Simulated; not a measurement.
**H10N2Si3: molecular dynamics**

Aim: follow the molecule's vibrations and see whether its bonds hold. The start is relaxed first. Runs: 40 steps of 4 fs under a Langevin thermostat at 400 K; 30 steps of 1 fs at constant energy (fourth-order Milne integrator), with velocities drawn for 2000 K. SMILES of the start: N[Si](N)([SiH3])[SiH3].

Program: an electronic-structure code. Level of theory: RKS PBE0-D4/STO-3G. These are calculated values, not measurements.

**1. Starting point**

Bond lengths: Si1–N2 1.820 Å, N2–H3 1.060 Å, N2–H4 1.060 Å, Si1–Si5 2.220 Å, Si5–H6 1.460 Å, Si5–H7 1.460 Å, Si5–H8 1.460 Å, Si1–Si9 2.218 Å, Si9–H10 1.460 Å, Si9–H11 1.460 Å, Si9–H12 1.460 Å, Si1–N13 1.819 Å, N13–H14 1.060 Å, N13–H15 1.060 Å. Angles (14 of 24 angles, heavy atoms first): N2–Si1–Si5 109.5°, N2–Si1–Si9 109.5°, N2–Si1–N13 109.5°, Si5–Si1–Si9 109.5°, Si5–Si1–N13 109.5°, Si9–Si1–N13 109.5°, Si1–N2–H3 120.0°, Si1–N2–H4 120.0°, Si1–Si5–H6 109.5°, Si1–Si5–H7 109.5°, Si1–Si5–H8 109.5°, Si1–Si9–H10 109.5°, Si1–Si9–H11 109.5°, Si1–Si9–H12 109.5°.

Structure file:

```xyz
15

Si    0.0000    0.0000    0.0000
N     0.0000    0.0000    1.8200
H    -0.8770   -0.2713    2.3500
H     0.8770    0.2713    2.3500
Si    2.0935    0.0000   -0.7393
H     2.5508   -1.3762   -0.9079
H     2.1573    0.6939   -2.0222
H     2.9510    0.6823    0.2255
Si   -1.0456    1.8115   -0.7393
H    -2.4302    1.4780   -1.0607
H    -1.0215    2.8436    0.2931
H    -0.3743    2.3069   -1.9374
N    -0.8572   -1.4851   -0.6061
H    -1.3922   -2.1014    0.0704
H    -0.8219   -1.7344   -1.6357
```

**2. Preparing the start**

Input file input.yaml:

```yaml
crystal:
  periodic: [false, false, false]
  atoms:
    - { symbol: Si, position_ang: [0.0, 0.0, 0.0] }
    - { symbol: "N", position_ang: [0.0, 0.0, 1.82] }
    - { symbol: H, position_ang: [-0.877, -0.2713, 2.35] }
    - { symbol: H, position_ang: [0.877, 0.2713, 2.35] }
    - { symbol: Si, position_ang: [2.0935, 0.0, -0.7393] }
    - { symbol: H, position_ang: [2.5508, -1.3762, -0.9079] }
    - { symbol: H, position_ang: [2.1573, 0.6939, -2.0222] }
    - { symbol: H, position_ang: [2.951, 0.6823, 0.2255] }
    - { symbol: Si, position_ang: [-1.0456, 1.8115, -0.7393] }
    - { symbol: H, position_ang: [-2.4302, 1.478, -1.0607] }
    - { symbol: H, position_ang: [-1.0215, 2.8436, 0.2931] }
    - { symbol: H, position_ang: [-0.3743, 2.3069, -1.9374] }
    - { symbol: "N", position_ang: [-0.8572, -1.4851, -0.6061] }
    - { symbol: H, position_ang: [-1.3922, -2.1014, 0.0704] }
    - { symbol: H, position_ang: [-0.8219, -1.7344, -1.6357] }
basis:
  gaussian: { orbitals: STO-3G }
hamiltonian:
  xc: pbe0
  dispersion: d4
relax:
  f_tol: 0.02
  max_steps: 40
```

The run is started by

```console
> dft run input.yaml --threads 1 --pin off --max-ram 2048MiB --backend cpu --events-out ev --progress --plain --runs-dir out
```

Standard output, shortened:

```text
Warning: RAYON_NUM_THREADS=1 ignored (pool sized by the plan → 1); use --threads N
[...]
Functional definition: PBE0
[...]
627 factors; integrals over basis functions are off by at most 1.0e-5 eV
[...]
mean field -26449.47198721 eV, -972.0001674338 hartree, gradient 2.9e-5 eV, S^2 0.000000; 0 other end points of the search recorded, 0 dependent functions left out
[...]
reference -26449.47200982 eV, -972.0001682649 hartree; 33, 33 occupied and 14, 14 virtual orbitals, 627 factors
relax step   1: F+E_penalty+E_count = -26449.81620232 eV  Δ(F+E_penalty+E_count) = +0.000e0 eV  max|allowed force component| = 2.117e0 eV/Å  Δτ_max = 0.0000 Å  (21 SCF iters, accepted)
[...]
relax step   5: F+E_penalty+E_count = -26450.51092738 eV  Δ(F+E_penalty+E_count) = +4.995e-3 eV  max|allowed force component| = 1.843e0 eV/Å  Δτ_max = 0.1954 Å  (24 SCF iters, rejected (line search))
[...]
relax step   9: F+E_penalty+E_count = -26450.72390405 eV  Δ(F+E_penalty+E_count) = -5.606e-2 eV  max|allowed force component| = 4.000e-1 eV/Å  Δτ_max = 0.2000 Å  (24 SCF iters, accepted)
[...]
relax step  13: F+E_penalty+E_count = -26450.74638412 eV  Δ(F+E_penalty+E_count) = -1.161e-3 eV  max|allowed force component| = 6.085e-2 eV/Å  Δτ_max = 0.0619 Å  (23 SCF iters, accepted)
[...]
relax step  17: F+E_penalty+E_count = -26450.74838312 eV  Δ(F+E_penalty+E_count) = +1.928e-3 eV  max|allowed force component| = 2.960e-1 eV/Å  Δτ_max = 0.1975 Å  (22 SCF iters, rejected (line search))
relax step  18: F+E_penalty+E_count = -26450.75203947 eV  Δ(F+E_penalty+E_count) = -1.728e-3 eV  max|allowed force component| = 9.147e-2 eV/Å  Δτ_max = 0.0973 Å  (23 SCF iters, accepted)
relax step  19: F+E_penalty+E_count = -26450.75280317 eV  Δ(F+E_penalty+E_count) = -7.637e-4 eV  max|allowed force component| = 1.392e-1 eV/Å  Δτ_max = 0.0981 Å  (23 SCF iters, accepted)
```

**3. The output, continued: start relaxed**

Output, continued:

```text
relax step  20: F+E_penalty+E_count = -26450.75418654 eV  Δ(F+E_penalty+E_count) = -1.383e-3 eV  max|allowed force component| = 8.453e-2 eV/Å  Δτ_max = 0.0225 Å  (19 SCF iters, accepted)
relax step  21: F+E_penalty+E_count = -26450.75570416 eV  Δ(F+E_penalty+E_count) = -1.518e-3 eV  max|allowed force component| = 6.500e-3 eV/Å  Δτ_max = 0.0568 Å  (23 SCF iters, accepted)
relax step  22: F+E_penalty+E_count = -26450.75434176 eV  Δ(F+E_penalty+E_count) = +1.362e-3 eV  max|allowed force component| = 2.540e-1 eV/Å  Δτ_max = 0.1801 Å  (22 SCF iters, rejected (line search))
relax step  23: F+E_penalty+E_count = -26450.75684527 eV  Δ(F+E_penalty+E_count) = -1.141e-3 eV  max|allowed force component| = 8.295e-2 eV/Å  Δτ_max = 0.0889 Å  (22 SCF iters, accepted)
relax step  24: F+E_penalty+E_count = -26450.75685971 eV  Δ(F+E_penalty+E_count) = -1.444e-5 eV  max|allowed force component| = 1.464e-1 eV/Å  Δτ_max = 0.0976 Å  (24 SCF iters, accepted)
relax step  25: F+E_penalty+E_count = -26450.75819152 eV  Δ(F+E_penalty+E_count) = -1.332e-3 eV  max|allowed force component| = 6.341e-2 eV/Å  Δτ_max = 0.0108 Å  (18 SCF iters, accepted)
[...]
these checks for a lower state are left out or cut short: starts, cluster_reference, orbital_swaps, neighbouring_geometries, increment
627 factors; integrals over basis functions are off by at most 2.5e-5 eV
mean field -26450.41674162 eV, -972.0348865182 hartree, gradient 9.1e-6 eV, S^2 0.000000; 0 other end points of the search recorded, 0 dependent functions left out
the calculation of the forces begins
reference -26450.41676292 eV, -972.0348873009 hartree; 33, 33 occupied and 14, 14 virtual orbitals, 627 factors
relax step  26: F+E_penalty+E_count = -26450.75883907 eV  Δ(F+E_penalty+E_count) = -6.475e-4 eV  max|allowed force component| = 4.909e-3 eV/Å  Δτ_max = 0.0322 Å  (23 SCF iters, accepted)
these checks for a lower state are left out or cut short: starts, cluster_reference, orbital_swaps, neighbouring_geometries, increment
627 factors; integrals over basis functions are off by at most 2.5e-5 eV
mean field evaluation 192: about -26450.4172 eV, gradient 8.6e-6 eV
mean field -26450.41717931 eV, -972.0349026030 hartree, gradient 8.6e-6 eV, S^2 0.000000; 0 other end points of the search recorded, 0 dependent functions left out
the calculation of the forces begins
reference -26450.41720056 eV, -972.0349033838 hartree; 33, 33 occupied and 14, 14 virtual orbitals, 627 factors
relax step  27: F+E_penalty+E_count = -26450.75930379 eV  Δ(F+E_penalty+E_count) = -4.647e-4 eV  max|allowed force component| = 4.086e-2 eV/Å  Δτ_max = 0.0746 Å  (22 SCF iters, accepted)
these checks for a lower state are left out or cut short: starts, cluster_reference, orbital_swaps, neighbouring_geometries, increment
627 factors; integrals over basis functions are off by at most 2.4e-5 eV
mean field -26450.41741097 eV, -972.0349111164 hartree, gradient 8.7e-6 eV, S^2 0.000000; 0 other end points of the search recorded, 0 dependent functions left out
the calculation of the forces begins
reference -26450.41743219 eV, -972.0349118962 hartree; 33, 33 occupied and 14, 14 virtual orbitals, 627 factors
relax step  28: F+E_penalty+E_count = -26450.75951566 eV  Δ(F+E_penalty+E_count) = -2.119e-4 eV  max|allowed force component| = 3.903e-2 eV/Å  Δτ_max = 0.0425 Å  (24 SCF iters, accepted)
these checks for a lower state are left out or cut short: starts, cluster_reference, orbital_swaps, neighbouring_geometries, increment
627 factors; integrals over basis functions are off by at most 2.4e-5 eV
mean field -26450.41757559 eV, -972.0349171661 hartree, gradient 7.1e-6 eV, S^2 0.000000; 0 other end points of the search recorded, 0 dependent functions left out
the calculation of the forces begins
reference -26450.41759679 eV, -972.0349179451 hartree; 33, 33 occupied and 14, 14 virtual orbitals, 627 factors
relax step  29: F+E_penalty+E_count = -26450.75968663 eV  Δ(F+E_penalty+E_count) = -1.710e-4 eV  max|allowed force component| = 2.497e-2 eV/Å  Δτ_max = 0.0207 Å  (17 SCF iters, accepted)
these checks for a lower state are left out or cut short: starts, cluster_reference, orbital_swaps, neighbouring_geometries, increment
627 factors; integrals over basis functions are off by at most 2.6e-5 eV
mean field -26450.41779337 eV, -972.0349251693 hartree, gradient 9.0e-6 eV, S^2 0.000000; 0 other end points of the search recorded, 0 dependent functions left out
the calculation of the forces begins
reference -26450.41781453 eV, -972.0349259467 hartree; 33, 33 occupied and 14, 14 virtual orbitals, 627 factors
relax step  30: F+E_penalty+E_count = -26450.75991026 eV  Δ(F+E_penalty+E_count) = -2.236e-4 eV  max|allowed force component| = 2.238e-2 eV/Å  Δτ_max = 0.0449 Å  (24 SCF iters, accepted)
these checks for a lower state are left out or cut short: starts, cluster_reference, orbital_swaps, neighbouring_geometries, increment
627 factors; integrals over basis functions are off by at most 2.8e-5 eV
mean field -26450.41787941 eV, -972.0349283311 hartree, gradient 8.9e-6 eV, S^2 0.000000; 0 other end points of the search recorded, 0 dependent functions left out
the calculation of the forces begins
reference -26450.41790053 eV, -972.0349291073 hartree; 33, 33 occupied and 14, 14 virtual orbitals, 627 factors
relax step  31: F+E_penalty+E_count = -26450.75999353 eV  Δ(F+E_penalty+E_count) = -8.327e-5 eV  max|allowed force component| = 9.193e-3 eV/Å  Δτ_max = 0.0301 Å  (23 SCF iters, accepted)
627 factors; integrals over basis functions are off by at most 2.8e-5 eV
mean field evaluation 224: about -26447.0379 eV, gradient 3.4e1 eV
mean field -26450.41787941 eV, -972.0349283311 hartree, gradient 8.9e-6 eV, S^2 0.000000; 1 other end points of the search recorded, 0 dependent functions left out
the calculation of the forces begins
reference -26450.41790053 eV, -972.0349291073 hartree; 33, 33 occupied and 14, 14 virtual orbitals, 627 factors
Total energy: -26450.76001466 eV, -972.0475015696 hartree
Atom 0 at    -0.036075    -0.051111     0.002096 Å, force    -0.002770    -0.000505     0.002027 eV/Å
Atom 1 at    -0.061290    -0.380443     1.753446 Å, force    -0.003323    -0.000913     0.004000 eV/Å
Atom 2 at    -1.047542    -0.333941     2.104740 Å, force     0.004138    -0.000561    -0.003672 eV/Å
Atom 3 at     0.423795     0.388457     2.274604 Å, force    -0.000333    -0.000309     0.000624 eV/Å
Atom 4 at     2.155841    -0.039420    -0.574244 Å, force     0.009193     0.001960    -0.003651 eV/Å
Atom 5 at     2.756455    -1.345879    -0.443752 Å, force    -0.003664     0.002483    -0.000041 eV/Å
Atom 6 at     2.326725     0.380785    -1.945432 Å, force    -0.001893    -0.001360     0.003863 eV/Å
Atom 7 at     2.905013     0.878020     0.252426 Å, force    -0.004293    -0.002888    -0.001116 eV/Å
Atom 8 at    -1.079075     1.840969    -0.682851 Å, force    -0.002515    -0.000279    -0.004111 eV/Å
Atom 9 at    -2.365320     2.008161    -0.048201 Å, force     0.008215     0.000416    -0.004334 eV/Å
Atom 10 at    -0.286666     3.007795    -0.372023 Å, force    -0.004721    -0.002796    -0.002261 eV/Å
Atom 11 at    -1.286474     1.829443    -2.112405 Å, force     0.000348     0.002622     0.009124 eV/Å
Atom 12 at    -1.018953    -1.391112    -0.642790 Å, force     0.002476     0.007029     0.000873 eV/Å
Atom 13 at    -0.558001    -2.304136    -0.414710 Å, force     0.001905    -0.000845     0.000204 eV/Å
Atom 14 at    -1.018733    -1.368489    -1.690504 Å, force    -0.002765    -0.004053    -0.001530 eV/Å
Dipole moment:     0.105621     0.174098    -0.114233 e Å
```

It took 81 s on 1 thread of Intel Xeon Platinum 8488C (Sapphire Rapids), shared host; peak memory 0.15 GiB.

Step by step, one in 2:

```csv
step,energy from step 1 (eV),largest force component (eV/Å)
1,0.0000,2.1169
3,-0.6082,1.2860
5x,-0.6947,1.8427
7,-0.8085,0.5995
9,-0.9077,0.4000
11,-0.9263,0.1146
13,-0.9302,0.0608
15,-0.9320,0.0966
17x,-0.9322,0.2960
19,-0.9366,0.1392
21,-0.9395,0.0065
23,-0.9406,0.0830
25,-0.9420,0.0634
27,-0.9431,0.0409
29,-0.9435,0.0250
31,-0.9438,0.0092
```

Step 1 is the start. 3 steps were tried and not accepted (5, 17, 22; marked x where the table lists them).

After: Bond lengths: Si1–N2 1.782 Å, N2–H3 1.048 Å, N2–H4 1.048 Å, Si1–Si5 2.266 Å, Si5–H6 1.444 Å, Si5–H7 1.444 Å, Si5–H8 1.444 Å, Si1–Si9 2.266 Å, Si9–H10 1.444 Å, Si9–H11 1.444 Å, Si9–H12 1.445 Å, Si1–N13 1.783 Å, N13–H14 1.048 Å, N13–H15 1.048 Å. Angles (14 of 24 angles, heavy atoms first): N2–Si1–Si5 105.3°, N2–Si1–Si9 116.4°, N2–Si1–N13 102.1°, Si5–Si1–Si9 111.3°, Si5–Si1–N13 116.4°, Si9–Si1–N13 105.3°, Si1–N2–H3 109.5°, Si1–N2–H4 110.3°, Si1–Si5–H6 112.0°, Si1–Si5–H7 110.9°, Si1–Si5–H8 111.1°, Si1–Si9–H10 111.9°, Si1–Si9–H11 110.9°, Si1–Si9–H12 111.0°.

**4. Run 1**

40 steps of 4 fs under a Langevin thermostat at 400 K, from the relaxed start.

Input file input.yaml:

```yaml
crystal:
  periodic: [false, false, false]
  atoms:
    - { symbol: Si, position_ang: [-0.036075, -0.051111, 0.002096] }
    - { symbol: "N", position_ang: [-0.06129, -0.380443, 1.753446] }
    - { symbol: H, position_ang: [-1.047542, -0.333941, 2.10474] }
    - { symbol: H, position_ang: [0.423795, 0.388457, 2.274604] }
    - { symbol: Si, position_ang: [2.155841, -0.03942, -0.574244] }
    - { symbol: H, position_ang: [2.756455, -1.345879, -0.443752] }
    - { symbol: H, position_ang: [2.326725, 0.380785, -1.945432] }
    - { symbol: H, position_ang: [2.905013, 0.87802, 0.252426] }
    - { symbol: Si, position_ang: [-1.079075, 1.840969, -0.682851] }
    - { symbol: H, position_ang: [-2.36532, 2.008161, -0.048201] }
    - { symbol: H, position_ang: [-0.286666, 3.007795, -0.372023] }
    - { symbol: H, position_ang: [-1.286474, 1.829443, -2.112405] }
    - { symbol: "N", position_ang: [-1.018953, -1.391112, -0.64279] }
    - { symbol: H, position_ang: [-0.558001, -2.304136, -0.41471] }
    - { symbol: H, position_ang: [-1.018733, -1.368489, -1.690504] }
basis:
  gaussian: { orbitals: STO-3G }
hamiltonian:
  xc: pbe0
  dispersion: d4
md:
  timestep: 4.0
  n_steps: 40
  ensemble: nvt_langevin
  temperature: 400.0
  initial_velocities: maxwell_boltzmann
  seed: 773614
  friction: 0.02
```

The run is started by

```console
> dft run input.yaml --threads 1 --pin off --max-ram 2048MiB --backend cpu --events-out ev --progress --plain --runs-dir out
```

Standard output:

```text
Warning: RAYON_NUM_THREADS=1 ignored (pool sized by the plan → 1); use --threads N
Engine: dft, x86_64-unknown-linux-gnu
[... 1 set-up line as earlier in the session ...]
  parameter a = 0.25
  parameter kappa = 0.804
  parameter beta = 0.06672455060314922
  exchange = (1 - a)*pbe_x(kappa = kappa, mu = beta*pi^2/3) + a*exact_x
  correlation = pbe_c(beta = beta)
631 factors; integrals over basis functions are off by at most 1.3e-5 eV
mean field evaluation 1: about -26447.2953 eV, gradient 3.1e1 eV
mean field evaluation 2: about -26447.0383 eV, gradient 3.4e1 eV
mean field evaluation 4: about -26450.4531 eV, gradient 5.0e-1 eV
mean field evaluation 8: about -26450.4179 eV, gradient 2.8e-3 eV
mean field -26450.41789459 eV, -972.0349288891 hartree, gradient 5.1e-5 eV, S^2 0.000000; 0 other end points of the search recorded, 0 dependent functions left out
[... from here on, the SCF cycles and remarks between the steps are left out, and one step in 2 is shown ...]
md step     0: t =     0.00 fs  T =   373.3 K  F+E_penalty+E_count = -26450.76000872 eV  E_kin = 0.723856 eV  (21 SCF iters)
md step     1: t =     4.00 fs  T =   934.3 K  F+E_penalty+E_count = -26449.63169171 eV  E_kin = 1.811590 eV  (25 SCF iters, 9 dispersion substeps)
md step     3: t =    12.00 fs  T = 33944.9 K  F+E_penalty+E_count = -26431.93094672 eV  E_kin = 65.815727 eV  (45 SCF iters, 53 dispersion substeps)
md step     5: t =    20.00 fs  T = 1537909.4 K  F+E_penalty+E_count = -26422.98319429 eV  E_kin = 2981.852509 eV  (108 SCF iters, 217 dispersion substeps)
md step     7: t =    28.00 fs  T = 1117793.5 K  F+E_penalty+E_count = -26413.17868213 eV  E_kin = 2167.289874 eV  (181 SCF iters, 347 dispersion substeps)
md step     9: t =    36.00 fs  T = 812662.0 K  F+E_penalty+E_count = -26410.99440532 eV  E_kin = 1575.670279 eV  (577 SCF iters, 347 dispersion substeps)
md step    11: t =    44.00 fs  T = 589765.2 K  F+E_penalty+E_count = -26411.63875195 eV  E_kin = 1143.495642 eV  (585 SCF iters, 347 dispersion substeps)
md step    13: t =    52.00 fs  T = 428814.6 K  F+E_penalty+E_count = -26410.52349826 eV  E_kin = 831.428582 eV  (429 SCF iters, 347 dispersion substeps)
md step    15: t =    60.00 fs  T = 313486.3 K  F+E_penalty+E_count = -26413.13838786 eV  E_kin = 607.818511 eV  (565 SCF iters, 347 dispersion substeps)
md step    17: t =    68.00 fs  T = 252481.3 K  F+E_penalty+E_count = -26412.54020571 eV  E_kin = 489.536028 eV  (538 SCF iters, 347 dispersion substeps)
md step    19: t =    76.00 fs  T = 214508.5 K  F+E_penalty+E_count = -26402.88801677 eV  E_kin = 415.910607 eV  (758 SCF iters, 347 dispersion substeps)
md step    21: t =    84.00 fs  T = 173479.9 K  F+E_penalty+E_count = -26394.89286148 eV  E_kin = 336.360167 eV  (959 SCF iters, 347 dispersion substeps)
md step    23: t =    92.00 fs  T = 131277.4 K  F+E_penalty+E_count = -26391.03773094 eV  E_kin = 254.533756 eV  (843 SCF iters, 347 dispersion substeps)
md step    25: t =   100.00 fs  T = 95513.0 K  F+E_penalty+E_count = -26389.44192910 eV  E_kin = 185.190209 eV  (736 SCF iters, 347 dispersion substeps)
md step    27: t =   108.00 fs  T = 81883.9 K  F+E_penalty+E_count = -26383.31090553 eV  E_kin = 158.764632 eV  (1189 SCF iters, 347 dispersion substeps)
md step    29: t =   116.00 fs  T = 95401.8 K  F+E_penalty+E_count = -26381.02310876 eV  E_kin = 184.974631 eV  (1700 SCF iters, 347 dispersion substeps)
md step    31: t =   124.00 fs  T = 70708.7 K  F+E_penalty+E_count = -26381.33326087 eV  E_kin = 137.097024 eV  (1331 SCF iters, 347 dispersion substeps)
md step    33: t =   132.00 fs  T = 482641.5 K  F+E_penalty+E_count = -26377.18204658 eV  E_kin = 935.793675 eV  (895 SCF iters, 241 dispersion substeps)
md step    35: t =   140.00 fs  T = 354357.8 K  F+E_penalty+E_count = -26376.35854480 eV  E_kin = 687.064291 eV  (793 SCF iters, 241 dispersion substeps)
md step    37: t =   148.00 fs  T = 274565.7 K  F+E_penalty+E_count = -26370.66616566 eV  E_kin = 532.355397 eV  (1301 SCF iters, 241 dispersion substeps)
[... 3 lines left out ...]
[...]
Error: SIGTERM received: run cancelled behind 2000 evaluations of the mean field
```

It took 21 min on 1 thread of Intel Xeon Platinum 8488C (Sapphire Rapids), shared host.

**5. What the atoms did**

The run was stopped at its time limit after 37 steps, short of the number asked for. What follows covers the steps that were done.

One step in 2; energies are changes from step 0:

```csv
time (fs),T (K),potential energy change (meV/atom)
0.0,373,0.0
8.0,9295,1043.2
16.0,454453,3057.9
24.0,1309724,2177.3
32.0,952619,2640.5
40.0,691511,2619.6
48.0,503423,2603.5
56.0,368354,2615.4
64.0,266947,2629.2
72.0,253346,3022.7
80.0,185317,3418.2
88.0,154794,3973.4
96.0,111541,4005.3
104.0,81759,4007.2
112.0,112519,4518.7
120.0,80942,4716.2
128.0,171123,6224.4
136.0,413391,4983.7
144.0,302905,4885.4
148.0,274566,5339.6
```

time (fs), T (K) and a bar:
```
      0.0        373 
      8.0       9295 
     12.0      33945 #
     20.0    1537909 ##############################
     24.0    1309724 ##########################
     32.0     952619 ###################
     40.0     691511 #############
     44.0     589765 ############
     52.0     428815 ########
     56.0     368354 #######
     64.0     266947 #####
     72.0     253346 #####
     76.0     214509 ####
     84.0     173480 ###
     92.0     131277 ###
     96.0     111541 ##
    104.0      81759 ##
    108.0      81884 ##
    116.0      95402 ##
    124.0      70709 #
    128.0     171123 ###
    136.0     413391 ########
    140.0     354358 #######
    148.0     274566 #####
```

Bonds that form or break, judged by distance (formed within 1.15 times the sum of covalent radii and held on average over 12 fs, broken when stretched by half; pairs already stretched at the start don't count as bonds):

```csv
time (fs),bond,event
12.0,N13–H14,breaks
12.0,N13–H15,breaks
20.0,Si1–N2,breaks
20.0,N2–H3,breaks
20.0,N2–H4,breaks
56.0,Si9–H10,breaks
84.0,Si9–H12,breaks
88.0,Si9–H11,breaks
112.0,Si5–H7,breaks
116.0,Si5–H6,breaks
144.0,H8–N13,forms
144.0,Si5–H8,breaks
```

Reading of run 1. The temperature runs away to 1537909 K: the integration has become unstable, and nothing after that is physical.

(Part 1 of 2 ends here.)
